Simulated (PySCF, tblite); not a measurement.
# C₅H₁₅BS: geometry, infrared bands and NMR shifts

What infrared bands and NMR shifts should C₅H₁₅BS (`[BH3-][S@@+](C)CC(C)C`) show?

Computed with tblite 0.8.0 and PySCF 2.14.0, with density-fitted response routines of our own, on a single molecule in the gas phase. Atoms are numbered from 0 throughout.

## 1. The molecule as given

22 atoms, charge 0, multiplicity 1; geometry from: force field or distance geometry start.

Bonds of the start (Å): B0–S1 1.89, S1–C2 1.78, S1–C3 1.77, C3–C4 1.50, C4–C5 1.52, C4–C6 1.50, B0–H7 1.19, B0–H8 1.20, B0–H9 1.17, C2–H10 1.13, C2–H11 1.10, C2–H12 1.09, C3–H13 1.09, C3–H14 1.11, C4–H15 1.12, C5–H16 1.12, C5–H17 1.11, C5–H18 1.08, C6–H19 1.09, C6–H20 1.10, C6–H21 1.11.

## 2. Optimising the geometry with GFN2-xTB

The job: settings as JSON, then the geometry in Å.

```
{"job": {"kind": "relax", "xc": "GFN2-xTB", "basis": "xTB"}, "charge": 0, "multiplicity": 1}
B      2.583800     1.179200     0.801200
S      1.188100     0.697300    -0.375900
C      1.864400    -0.657400    -1.320600
C     -0.097200     0.023200     0.641700
C     -1.288600    -0.428000    -0.153900
C     -1.854500     0.763500    -0.912900
C     -2.311200    -0.963800     0.811300
H      2.081900     1.893600     1.609000
H      2.911900     0.167100     1.357700
H      3.480700     1.656200     0.227600
H      1.347800    -1.624500    -1.059900
H      2.918300    -0.815000    -1.052100
H      1.780300    -0.464200    -2.389100
H     -0.395100     0.777800     1.373300
H      0.318300    -0.830300     1.221800
H     -0.982300    -1.236200    -0.863900
H     -2.802600     1.042000    -0.387300
H     -1.175500     1.621500    -0.731800
H     -2.021100     0.557800    -1.962400
H     -2.948000    -0.165700     1.206000
H     -2.848800    -1.772500     0.287300
H     -1.760900    -1.402300     1.672000
```

Command:

```sh
$ OMP_NUM_THREADS=1 python probes_run.py task.json out
```

The driver reads the jobs from task.json and runs them one after another.

Output:

```text
step      E/eV     max force
  0    -620.75714    2.103
  1    -620.98977    0.972
  2    -621.06657    0.546
  3    -621.12301    0.475
  4    -621.15767    0.480
  5    -621.17884    0.391
  6    -621.19315    0.269
  7    -621.20412    0.202
  8    -621.21268    0.286
  9    -621.21896    0.288
 10    -621.22388    0.228
 11    -621.22846    0.192
 12    -621.23275    0.188
 13    -621.23644    0.152
 14    -621.23946    0.150
 15    -621.24231    0.173
 16    -621.24567    0.191
 17    -621.24925    0.152
 18    -621.25217    0.118
 19    -621.25446    0.125
 20    -621.25712    0.154
 21    -621.26149    0.234
 22    -621.26811    0.267
 23    -621.27511    0.229
 24    -621.28077    0.203
 25    -621.28600    0.192
 26    -621.29172    0.224
 27    -621.29763    0.232
 28    -621.30246    0.192
 29    -621.30591    0.201
 30    -621.30906    0.166
 31    -621.31311    0.145
 32    -621.31690    0.151
 33    -621.32064    0.115
 34    -621.32289    0.116
 35    -621.32513    0.106
 36    -621.32785    0.160
 37    -621.33075    0.132
 38    -621.33435    0.110
 39    -621.33629    0.097
 40    -621.33896    0.110
 41    -621.34141    0.121
 42    -621.34397    0.100
 43    -621.34603    0.086
 44    -621.34782    0.095
 45    -621.34961    0.106
 46    -621.35157    0.115
 47    -621.35334    0.135
 48    -621.35549    0.121
 49    -621.35798    0.119
 50    -621.36211    0.143
 51    -621.36594    0.146
 52    -621.37240    0.161
 53    -621.37826    0.134
 54    -621.38047    0.271
 55    -621.38504    0.204
 56    -621.38843    0.137
 57    -621.39487    0.126
 58    -621.39786    0.124
 59    -621.40124    0.149
 60    -621.40393    0.117
 61    -621.40635    0.101
 62    -621.40883    0.104
 63    -621.41104    0.090
 64    -621.41310    0.079
 65    -621.41417    0.073
 66    -621.41667    0.080
 67    -621.41834    0.083
 68    -621.41962    0.087
 69    -621.42028    0.086
 70    -621.42084    0.054
 71    -621.42139    0.046
 72    -621.42189    0.044
 73    -621.42228    0.058
 74    -621.42259    0.030
 75    -621.42288    0.028
 76    -621.42307    0.031
 77    -621.42339    0.046
 78    -621.42366    0.044
 79    -621.42397    0.039
 80    -621.42432    0.045
 81    -621.42481    0.047
 82    -621.42535    0.050
 83    -621.42582    0.043
 84    -621.42620    0.044
 85    -621.42659    0.038
 86    -621.42701    0.050
 87    -621.42744    0.048
 88    -621.42782    0.044
 89    -621.42819    0.041
 90    -621.42863    0.047
 91    -621.42925    0.074
 92    -621.43002    0.074
 93    -621.43084    0.059
 94    -621.43174    0.067
 95    -621.43275    0.097
 96    -621.43326    0.159
 97    -621.43541    0.127
 98    -621.43725    0.070
 99    -621.43901    0.116
100    -621.44092    0.084
101    -621.44236    0.071
102    -621.44346    0.069
103    -621.44364    0.157
104    -621.44517    0.051
105    -621.44594    0.044
106    -621.44695    0.051
107    -621.44735    0.073
108    -621.44830    0.118
109    -621.44924    0.108
110    -621.45061    0.066
111    -621.45163    0.070
112    -621.45268    0.075
113    -621.45289    0.131
114    -621.45413    0.057
115    -621.45473    0.053
116    -621.45555    0.074
117    -621.45598    0.078
118    -621.45678    0.074
119    -621.45768    0.056
120    -621.45830    0.042
121    -621.45864    0.044
122    -621.45885    0.039
123    -621.45904    0.026
124    -621.45926    0.024
125    -621.45935    0.019
126    -621.45943    0.017
127    -621.45948    0.014
128    -621.45953    0.018
129    -621.45958    0.019
130    -621.45962    0.015
131    -621.45966    0.011
132    -621.45969    0.010
```

The steps of the relaxation: (not every step is listed)

```tsv
step	energy from step 0 (eV)	largest force (eV/Å)
0	0.0000	2.1032
1	-0.2326	0.9722
2	-0.3094	0.5456
3	-0.3659	0.4751
4	-0.4005	0.4802
5	-0.4217	0.3909
6	-0.4360	0.2692
7	-0.4470	0.2022
8	-0.4555	0.2864
19	-0.4973	0.1250
30	-0.5519	0.1657
41	-0.5843	0.1211
52	-0.6153	0.1615
63	-0.6539	0.0898
74	-0.6654	0.0302
85	-0.6694	0.0376
96	-0.6761	0.1594
107	-0.6902	0.0728
118	-0.6996	0.0739
127	-0.7023	0.0140
128	-0.7024	0.0175
129	-0.7024	0.0192
130	-0.7025	0.0150
131	-0.7025	0.0110
132	-0.7025	0.0102
```

Distances of close pairs at the start and the end, largest changes first:

```tsv
bond	before (Å)	after (Å)	change (Å)
B0–S1	1.888	1.975	+0.087
S1–C3	1.773	1.829	+0.057
C2–H10	1.127	1.086	-0.041
S1–C2	1.785	1.819	+0.035
C5–H16	1.119	1.087	-0.032
C6–H21	1.112	1.088	-0.024
C4–H15	1.119	1.095	-0.024
C4–C6	1.505	1.528	+0.024
```

The final coordinates are the input of the step that follows.

## 3. Vibrational analysis with GFN2-xTB

The job: settings as JSON, then the geometry in Å.

```
{"job": {"kind": "ir", "xc": "GFN2-xTB", "basis": "xTB"}, "charge": 0, "multiplicity": 1}
B      2.607923     1.119849     1.010119
S      1.265457     0.839567    -0.411746
C      1.928014    -0.659613    -1.201187
C     -0.080469     0.101177     0.582594
C     -1.280132    -0.372394    -0.231050
C     -1.953667     0.798273    -0.939468
C     -2.262922    -1.080292     0.701006
H      2.127121     1.961991     1.693076
H      2.710476     0.059541     1.539197
H      3.576679     1.472740     0.425117
H      2.155659    -1.397959    -0.438584
H      2.840485    -0.367402    -1.710584
H      1.212566    -1.045833    -1.919916
H     -0.378801     0.892559     1.270026
H      0.358315    -0.712572     1.159652
H     -0.941053    -1.091074    -0.984329
H     -2.336537     1.510351    -0.212189
H     -1.245440     1.310945    -1.585504
H     -2.785624     0.447516    -1.544945
H     -2.616120    -0.396974     1.469855
H     -3.121561    -1.440496     0.140215
H     -1.790781    -1.930515     1.187797
```

Output:

```text
mode    cm-1     km/mol
  1      24.8      3.19
  2      77.2      1.61
  3     131.7      4.76
  4     135.3      1.28
  5     170.0      0.06
  6     192.4      1.56
  7     199.4      0.15
  8     222.8      0.42
  9     241.6      2.70
 10     278.1      0.41
 11     335.6      1.33
 12     395.6      0.50
 13     436.4      3.27
 14     454.9      5.17
 15     709.8      7.67
 16     740.9     15.49
 17     815.1      7.55
 18     823.3      9.56
 19     839.1     11.29
 20     887.3      2.09
 21     943.9      6.87
 22     945.9      8.78
 23     951.6      0.35
 24     982.4      5.06
 25     989.5      1.59
 26    1078.6     24.36
 27    1098.9    287.19
 28    1141.5      1.08
 29    1184.4      6.63
 30    1211.3      4.87
 31    1227.6     37.83
 32    1237.2     24.08
 33    1240.4     13.72
 34    1309.5      0.17
 35    1320.8      0.56
 36    1330.6      4.50
 37    1408.6      8.81
 38    1420.9      4.27
 39    1432.4      6.69
 40    1437.8      4.24
 41    1448.5      8.09
 42    1492.6      0.16
 43    1494.9      2.75
 44    1502.9      3.92
 45    1504.3      5.95
 46    2460.1    184.42
 47    2503.9    173.63
 48    2510.7    163.99
 49    2938.4     34.09
 50    2985.8     10.14
 51    3002.9      5.41
 52    3034.0     17.93
 53    3036.5      2.48
 54    3037.4      9.45
 55    3040.6     61.74
 56    3042.7     14.41
 57    3047.2     56.83
 58    3048.4     23.25
 59    3050.3      4.98
 60    3064.1      1.86
```

The strongest bands and the atoms that carry them (share of the mass-weighted mode):

```tsv
cm⁻¹	km/mol	atoms
1099	287.2	H8 33 %, H7 27 %, H9 26 %, B0 11 %
1228	37.8	H8 54 %, H7 20 %, H9 17 %
2460	184.4	H8 92 %
2504	173.6	H7 87 %
2511	164.0	H9 88 %
2938	34.1	H15 92 %
3041	61.7	H16 46 %, H19 29 %, H18 12 %
3047	56.8	H20 52 %, H17 22 %
```

## 4. Nuclear shieldings: PBE0/pcSseg-1

Settings changed since step 3:

```diff
@@ -1,2 +1,2 @@
-{"job": {"kind": "ir", "xc": "GFN2-xTB", "basis": "xTB"}, "charge": 0, "multiplicity": 1}
+{"job": {"kind": "nmr", "xc": "PBE0", "basis": "pcSseg-1"}, "charge": 0, "multiplicity": 1}
 B      2.607923     1.119849     1.010119
```

Level: GIAO PBE0/pcSseg-1 NMR shielding, non-relativistic, gas phase.

Output:

```text
coarse grid: 17440 points
cycle   1  E = -621.9987423697  dE =  4.146e-01  |g| = 4.804e-01  |ddm| = 3.864e+00
cycle   2  E = -622.0002100163  dE = -1.468e-03  |g| = 4.946e-01  |ddm| = 1.024e+00
cycle   3  E = -622.0703064350  dE = -7.010e-02  |g| = 4.232e-02  |ddm| = 5.164e-01
cycle   4  E = -622.0707072124  dE = -4.008e-04  |g| = 1.774e-02  |ddm| = 7.825e-02
cycle   5  E = -622.0707920246  dE = -8.481e-05  |g| = 5.093e-03  |ddm| = 2.451e-02
cycle   6  E = -622.0707984018  dE = -6.377e-06  |g| = 1.184e-03  |ddm| = 5.996e-03
final grid: 159576 points
cycle   7  E = -622.1169705986  dE = -6.113e-05  |g| = 1.024e-02  |ddm| = 3.705e-02
cycle   8  E = -622.1169619922  dE =  8.606e-06  |g| = 1.187e-02  |ddm| = 1.804e-02
cycle   9  E = -622.1169977824  dE = -3.579e-05  |g| = 8.855e-04  |ddm| = 1.034e-02
cycle  10  E = -622.1169980015  dE = -2.191e-07  |g| = 2.183e-04  |ddm| = 1.278e-03
cycle  11  E = -622.1169980134  dE = -1.188e-08  |g| = 6.646e-05  |ddm| = 2.639e-04
cycle  12  E = -622.1169980144  dE = -1.074e-09  |g| = 1.839e-05  |ddm| = 8.741e-05
cycle  13  E = -622.1169980145  dE = -8.436e-11  |g| = 4.281e-06  |ddm| = 2.323e-05
converged SCF energy = -622.1169980145

GIAO shielding tensors (ppm)
atom      isotropic    diamagn.    paramagn.     s11        s22        s33       span
  0 B      124.666     190.131     -65.465    105.847    113.503    154.647     48.800
  1 S      508.924    1058.616    -549.692    399.784    472.181    654.807    255.024
  2 C      157.051     254.433     -97.382    131.962    150.828    188.361     56.399
  3 C      125.255     256.531    -131.276     91.840    125.503    158.423     66.583
  4 C      157.835     247.115     -89.280    150.217    160.354    162.935     12.719
  5 C      164.042     248.682     -84.640    150.432    155.532    186.162     35.730
  6 C      162.479     246.989     -84.510    145.592    153.233    188.612     43.020
  7 H       29.773      30.348      -0.575     26.303     27.281     35.735      9.432
  8 H       30.186      30.868      -0.682     26.968     27.924     35.667      8.699
  9 H       29.704      30.530      -0.826     26.264     27.223     35.625      9.361
 10 H       30.136      32.110      -1.974     26.706     27.562     36.138      9.432
 11 H       29.485      29.964      -0.478     24.765     26.193     37.498     12.733
 12 H       29.436      32.495      -3.058     23.700     28.251     36.359     12.659
 13 H       29.432      34.981      -5.549     24.585     30.258     33.452      8.866
 14 H       29.550      35.525      -5.975     24.219     31.497     32.933      8.714
 15 H       30.264      34.420      -4.156     25.834     30.604     34.354      8.519
 16 H       31.249      31.234       0.015     28.148     28.550     37.049      8.901
 17 H       30.079      31.299      -1.221     24.129     30.943     35.164     11.035
 18 H       30.675      30.138       0.537     26.388     27.755     37.881     11.493
 19 H       30.964      30.373       0.591     27.397     28.811     36.683      9.286
 20 H       30.438      29.316       1.122     25.844     27.771     37.699     11.855
 21 H       30.654      30.425       0.229     25.794     28.651     37.518     11.724
```

Wall time 1.9 min (1 thread of Intel Xeon at 2.50GHz, shared host); peak memory 0.91 GiB.

Shifts follow as δ = σ(reference) − σ, with reference shieldings (ppm) from runs at the same level and on the same kind of geometry: ¹H TMS 31.72, ¹³C TMS 186.9, ¹¹B BF3·OEt2 100.1, ³³S CS2 504. The references are single molecules in the gas phase. Atoms listed in one row are averaged.

```tsv
atoms	environment	σ (ppm)	δ (ppm)	δ scaled to CDCl3
C3	sp3 CH2 bonded to S	125.3	61.7	53.9
C2	methyl carbon bonded to S	157.1	29.9	22.8
C4	sp3 CH	157.8	29.1	26.5
C6	methyl carbon	162.5	24.4	21.9
C5	methyl carbon	164.0	22.9	20.4
H13	hydrogen on an sp3 CH2 bonded to S	29.43	2.29	2.26
H14	hydrogen on an sp3 CH2 bonded to S	29.55	2.17	2.15
H10, H11, H12	hydrogen on a methyl carbon bonded to S	29.69	2.03	2.02
H7, H8, H9	hydrogen on a boron bonded to S	29.89	1.83	–
H15	hydrogen on an sp3 CH	30.26	1.45	1.48
H16, H17, H18	hydrogen on a methyl carbon	30.67	1.05	1.09
H19, H20, H21	hydrogen on a methyl carbon	30.69	1.03	1.08
B0	boron bonded to S, 3 H	124.7	-24.6	–
S1	sulfur bonded to 2 C, B	509	-5	–
```

The scaled column applies a straight-line fit of computed shieldings to shifts measured in CDCl3, with any fitted terms for Cl, Br or S neighbours (root-mean-square error 0.16 ppm for H, 1.9 ppm for C).

Charges from the same density, by scheme (e):

```tsv
atoms	Mulliken	IAO	Hirshfeld	ESP fit
B0	-0.15	-0.53	-0.13	-0.25
S1	0.06	0.52	0.26	0.19
C2	-0.36	-0.51	-0.10	-0.58
C3	-0.29	-0.34	-0.05	-0.32
C4	-0.38	-0.09	-0.02	0.46
C5	-0.21	-0.42	-0.12	-0.29
C6	-0.21	-0.42	-0.11	-0.70
```

Mayer bond orders: B0–S1 0.62, S1–C2 0.96, S1–C3 0.97, C3–C4 0.98, C4–C5 1.02, C4–C6 1.04.

The fields below are evaluated on a grid from the run's orbitals.

Frontier orbitals at PBE0/pcSseg-1, with the share of their density that lies nearest to each atom:

```tsv
orbital	energy (eV)	lies on
HOMO	-7.87	H8 40 %; S1 23 %; B0 13 %
LUMO	0.53	S1 41 %; C2, C3 about 10 % each
```

ELF in a plane through or near 6 of the atoms.

Ten even steps from ' ' (0.00) to '@' (1.00):
```
                                                        
                                                        
                                                        
                                                        
                ....                ..::..              
            ..::--::      ::++::    @@@@@@**            
            ==**##++..    ==**==  ..@@@@@@%%            
        ..::**@@@@%%..  --****--  ::@@@@@@++            
      ..::--++%%%%**....++++::==::==**##**--..          
      ..----------::----++++**%%++%%%%++##%%##::        
        ..::..    ..------==****::--##++%%@@@@--        
                ..==**++..  ::%%@@%%::  --**++          
            ..++**==..++--  --@@@@@@::                  
            @@@@@@**--@@@@++  %%@@@@..                  
            @@@@@@%%%%@@@@@@  ::##**                    
            ++%%##--**@@@@@@                            
              ....  ::##%%**                            
                                                        
                                                        
                                                        
```
The map spans 12.8 Å across and 9.8 Å up, centred on the molecule. Atoms in the plane (x, y in Å): C2 (-1.7, -1.5), C3 (0.0, 0.6), C4 (1.3, -0.2), H12 (-1.0, -2.3), H15 (1.1, -1.2), H19 (2.6, 1.5).

log10 of the density (e/Å³) in the same plane.

Ten even steps from '0' (-4.0) to '9' (0.8):
```
0000000000000000000000000000
0000000000000000000000000000
0000001121100000000000000000
0000012333221111111111000000
0000123444333333223332100000
0001245665444554445554210000
0012346776545666557765320000
0023457887657787668876421000
0123457787667887778876431000
0023456666677888888877542000
0023345566777778998777542000
0012234567876668886655431000
0001235678986567876544321000
0000135788987656664332100000
0000135778888645543211000000
0000024566676533221100000000
0000012344555421110000000000
0000001122232210000000000000
0000000001111000000000000000
0000000000000000000000000000
```
The map spans 12.8 Å across and 9.8 Å up, centred on the molecule. Atoms in the plane (x, y in Å): C2 (-1.7, -1.5), C3 (0.0, 0.6), C4 (1.3, -0.2), H12 (-1.0, -2.3), H15 (1.1, -1.2), H19 (2.6, 1.5).

On the surface of density 0.002 e/bohr³ the electrostatic potential runs from -1.49 to 1.31 V.

## 5. Summary of results

```
                                                              quantity                                         value
                             strongest single infrared mode (GFN2-xTB)                         1099 cm⁻¹, 287 km/mol
                                          zero-point energy (GFN2-xTB)                                119.0 kcal/mol
                                ¹³C shifts against TMS (PBE0/pcSseg-1)              61.7, 29.9, 29.1, 24.4, 22.9 ppm
¹H shifts against TMS (PBE0/pcSseg-1, means over atoms taken as alike)  2.29, 2.17, 2.03, 1.83, 1.45, 1.05, 1.03 ppm
                           ¹¹B shifts against BF3·OEt2 (PBE0/pcSseg-1)                                     -24.6 ppm
                                ³³S shifts against CS2 (PBE0/pcSseg-1)                                        -5 ppm
                                 surface potential, least and greatest                            -1.49 V and 1.31 V
```

**Reading.** The optimisation took 132 steps and gained 0.703 eV; among the close pairs (by a distance rule), B0–S1 changed most, from 1.888 to 1.975 Å. No mode is imaginary among the 60: a minimum at this level. The strongest single mode, at 1099 cm⁻¹, moves mainly H8, H7 and H9. GFN2-xTB is a fitted tight-binding method: band positions and strengths are rough. Its intensities can rank the bands wrongly. At PBE0/pcSseg-1: Shielding is most anisotropic at S1 (span 255 ppm, paramagnetic term -550 ppm).
